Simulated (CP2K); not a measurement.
**CH3FOSSi (SMILES O[SiH]1SC1F): GFN0-xTB**

Aim: the energy difference between two shapes of CH3FOSSi at GFN0-xTB, from 2 runs. 

Program for the calculation: CP2K 2026.2.

3 further runs of the same task are left out: 3 set aside as unsound or not needed.

## 1. The system as given

CH3FOSSi: 8 atoms, total charge 0, spin state singlet. As SMILES, `O[SiH]1SC1F`. The shape is that of a GFN2-xTB optimisation. This is one conformer, not always the lowest.

Bond lengths: O1–Si2 1.607 Å, Si2–S3 2.134 Å, Si2–C4 1.883 Å, S3–C4 1.868 Å, C4–F5 1.365 Å, O1–H6 0.956 Å, Si2–H7 1.434 Å, C4–H8 1.083 Å. Some angles: O1–Si2–S3 120.5°, O1–Si2–C4 120.1°, S3–Si2–C4 55.0°, Si2–S3–C4 55.7°, Si2–C4–S3 69.4°, Si2–C4–F5 119.1°, S3–C4–F5 114.2°, O1–Si2–H7 108.0°, S3–Si2–H7 121.9°, C4–Si2–H7 123.3°.

## 2. Energy and gradient at GFN0-xTB

run.inp

```
&GLOBAL
   PROJECT run
   RUN_TYPE ENERGY_FORCE
   PRINT_LEVEL MEDIUM
&END
&FORCE_EVAL
   METHOD QS
   &DFT
      &QS
         METHOD XTB
         EPS_DEFAULT 1.0E-10
         &XTB
            GFN_TYPE 0
            CHECK_ATOMIC_CHARGES F
         &END
      &END
      &POISSON
         PERIODIC NONE
         POISSON_SOLVER ANALYTIC
      &END
      &SCF
         SCF_GUESS ATOMIC
         EPS_SCF 1.0E-06
         MAX_SCF 150
         ADDED_MOS 2
         &DIAGONALIZATION
            ALGORITHM STANDARD
         &END
         &MIXING
            METHOD DIRECT_P_MIXING
            ALPHA 0.4
         &END
      &END
      &PRINT
         &MOMENTS
            PERIODIC F
            REFERENCE COM
            MAX_MOMENT 1
         &END
         &MO ON
            ENERGIES T
            OCCUPATION_NUMBERS T
            NDIGITS 6
            &EACH
               QS_SCF 0
            &END
            ADD_LAST NUMERIC
         &END
         &HIRSHFELD OFF
         &END
      &END
   &END
   &SUBSYS
      &CELL
         ABC 19.7 19.3 18.6
         PERIODIC NONE
      &END
      &COORD
         O     -0.009610     1.749190     0.754720
         Si     0.692020     0.441600     0.137320
         S      0.356750    -1.478620     1.005640
         C     -0.358340    -0.921350    -0.627150
         F     -1.717020    -0.790450    -0.627960
         H     -0.868090     1.744090     1.176390
         H      1.973810     0.827690    -0.375420
         H     -0.069520    -1.572150    -1.443560
      &END
      &TOPOLOGY
         &CENTER_COORDINATES
         &END
      &END
   &END
   &PRINT
      &FORCES ON
      &END
   &END
&END
```

The run is started by

```console
$ OMP_NUM_THREADS=1 cp2k.psmp -i run.inp -o run.out
```

The log of the run:

```text
CP2K| version string:                                       CP2K version 2026.2
[...]
 GLOBAL| Method name                                                        CP2K
[...]
 GLOBAL| Run type                                                   ENERGY_FORCE
[...]
                             - Atoms:                                          8
[...]
                             - Spherical basis functions:                     36
[...]
 Number of electrons:                                                         30
[...]
 TB_DIPOLE| Moment [Debye]          1.87059489       4.26830132      -1.44856373
 TB_DIPOLE| Derivative [a.u.]       0.00000000       0.00000000       0.00000000
[...]
 ENERGY| Total FORCE_EVAL ( QS ) energy [hartree]            -15.939748089410898
 FORCES| Atomic forces [hartree/bohr]
 FORCES|   Atom     x               y               z               |f|
 FORCES|      1  6.42357151E-03 -2.65446791E-03 -5.94666079E-03   9.14719877E-03
 FORCES|      2 -9.34418346E-03 -1.10981974E-03  6.07658533E-03   1.12013550E-02
 FORCES|      3  2.71995654E-03  3.55896796E-03  5.77532745E-05   4.47970445E-03
 FORCES|      4 -4.22279111E-03  1.12558754E-02 -1.94520765E-03   1.21782810E-02
 FORCES|      5  8.32076446E-03 -1.63378504E-03  1.05633262E-03   8.54518656E-03
 FORCES|      6  1.20780570E-03 -4.14610884E-03 -2.73998385E-04   4.32713395E-03
 FORCES|      7 -5.40884163E-03 -2.79494538E-03  1.66401904E-03   6.31159622E-03
 FORCES|      8  3.03718002E-04 -2.47571646E-03 -6.88823443E-04   2.58764263E-03
 FORCES| Sum     6.32089867E-17 -5.07406617E-17  1.46909394E-16
 FORCES| Total atomic force                                       1.67786653E-16
[...]
```

Run time: 0.43 s. Hardware: 1 thread of Arm Neoverse N1, shared host; peak memory 0.14 GiB.

## 3. The distorted shape

molecule.inp

```
&GLOBAL
  PROJECT_NAME molecule
  RUN_TYPE ENERGY_FORCE
  PRINT_LEVEL MEDIUM
&END GLOBAL

&FORCE_EVAL
  METHOD Quickstep
  &DFT
    &QS
      METHOD XTB
      EPS_DEFAULT 1.0E-10
      &XTB
        GFN_TYPE 0
        CHECK_ATOMIC_CHARGES F
      &END XTB
    &END QS
    &POISSON
      PERIODIC NONE
      POISSON_SOLVER ANALYTIC
    &END POISSON
    &SCF
      SCF_GUESS ATOMIC
      EPS_SCF 1.0E-06
      MAX_SCF 150
      ADDED_MOS 2
      &DIAGONALIZATION
        ALGORITHM STANDARD
      &END DIAGONALIZATION
      &MIXING
        METHOD DIRECT_P_MIXING
        ALPHA 0.4
      &END MIXING
    &END SCF
    &PRINT
      &MOMENTS
        PERIODIC F
        REFERENCE COM
        MAX_MOMENT 1
      &END MOMENTS
      &MO ON
        ENERGIES T
        OCCUPATION_NUMBERS T
        NDIGITS 6
        &EACH
          QS_SCF 0
        &END EACH
        ADD_LAST NUMERIC
      &END MO
      &HIRSHFELD OFF
      &END HIRSHFELD
    &END PRINT
  &END DFT
  &SUBSYS
    &CELL
      ABC 19.6 19.3 18.6
      PERIODIC NONE
    &END CELL
    &COORD
      O     -0.018386     1.749162     0.769694
      Si     0.713182     0.431697     0.115454
      S      0.324510    -1.470023     1.028788
      C     -0.350466    -0.887463    -0.629878
      F     -1.694766    -0.828145    -0.637853
      H     -0.850222     1.727377     1.154938
      H      1.951736     0.822379    -0.376174
      H     -0.060309    -1.590635    -1.404086
    &END COORD
    &TOPOLOGY
      &CENTER_COORDINATES
      &END CENTER_COORDINATES
    &END TOPOLOGY
  &END SUBSYS
  &PRINT
    &FORCES ON
    &END FORCES
  &END PRINT
&END FORCE_EVAL
```

The run is started by

```console
$ OMP_NUM_THREADS=1 cp2k.psmp -i molecule.inp -o molecule.out
```

The log of the run:

```text
CP2K| version string:                                       CP2K version 2026.2
[...]
 GLOBAL| Method name                                                        CP2K
[...]
 GLOBAL| Run type                                                   ENERGY_FORCE
[...]
                             - Atoms:                                          8
[...]
                             - Spherical basis functions:                     36
[...]
 Number of electrons:                                                         30
[...]
 TB_DIPOLE| Moment [Debye]          2.11683304       4.14937268      -2.01626676
 TB_DIPOLE| Derivative [a.u.]       0.00000000       0.00000000       0.00000000
[...]
 ENERGY| Total FORCE_EVAL ( QS ) energy [hartree]            -15.936647317807543
 FORCES| Atomic forces [hartree/bohr]
 FORCES|   Atom     x               y               z               |f|
 FORCES|      1  4.72558031E-02 -9.87507074E-03 -2.72307011E-02   5.54268800E-02
 FORCES|      2 -2.71670766E-02  7.63353807E-03  2.17198316E-02   3.56099992E-02
 FORCES|      3  6.13668158E-03  6.34893439E-03  3.02818497E-04   8.83513032E-03
 FORCES|      4  1.60218005E-03 -4.19181547E-03 -4.80064701E-03   6.57149219E-03
 FORCES|      5 -7.36273040E-03  4.27024936E-03  5.84964771E-04   8.53153048E-03
 FORCES|      6 -3.44170251E-02 -5.43798462E-03  1.62616611E-02   3.84518519E-02
 FORCES|      7  1.03731070E-02  1.74205691E-03 -4.37715926E-03   1.13927887E-02
 FORCES|      8  3.57906046E-03 -4.89907902E-04 -2.46076861E-03   4.37093419E-03
 FORCES| Sum    -2.35488712E-16 -1.59052459E-16  1.51354623E-16
 FORCES| Total atomic force                                       3.21964035E-16
[...]
```

It took 0.42 s on 1 thread of Arm Neoverse N1, shared host; peak memory 0.14 GiB.

## 4. Outcome

At GFN0-xTB:

| quantity | value |
| --- | --- |
| first shape: total energy | -15.93975 Eh |
| first shape: dipole moment (from atomic charges alone) | 4.88 D |
| first shape: HOMO energy | -10.60 eV |
| first shape: LUMO energy | -6.86 eV |
| first shape: HOMO–LUMO gap | 3.74 eV |
| first shape: dispersion energy | -5.93 kJ/mol |
| first shape: largest force on an atom | 0.626 eV/Å |
| distorted shape: total energy | -15.93665 Eh |
| distorted shape: dipole moment (from atomic charges alone) | 5.08 D |
| distorted shape: HOMO energy | -10.68 eV |
| distorted shape: LUMO energy | -6.92 eV |
| distorted shape: HOMO–LUMO gap | 3.76 eV |
| distorted shape: dispersion energy | -5.95 kJ/mol |
| distorted shape: largest force on an atom | 2.850 eV/Å |
| energy change with the atoms displaced | 0.084 eV |

What this shows: With the atoms displaced the energy rises by 0.08 eV (1.9 kcal/mol). The first shape isn't relaxed at this level, so the change isn't measured from a minimum. The largest force (first shape) is 0.63 eV/Å: the shape isn't a stationary point for this species at this level. The dipole (first shape) comes from point charges on the atoms alone, without atomic dipoles, so it is partial. The dipole (distorted shape) comes from point charges on the atoms alone, without atomic dipoles, so it is partial.
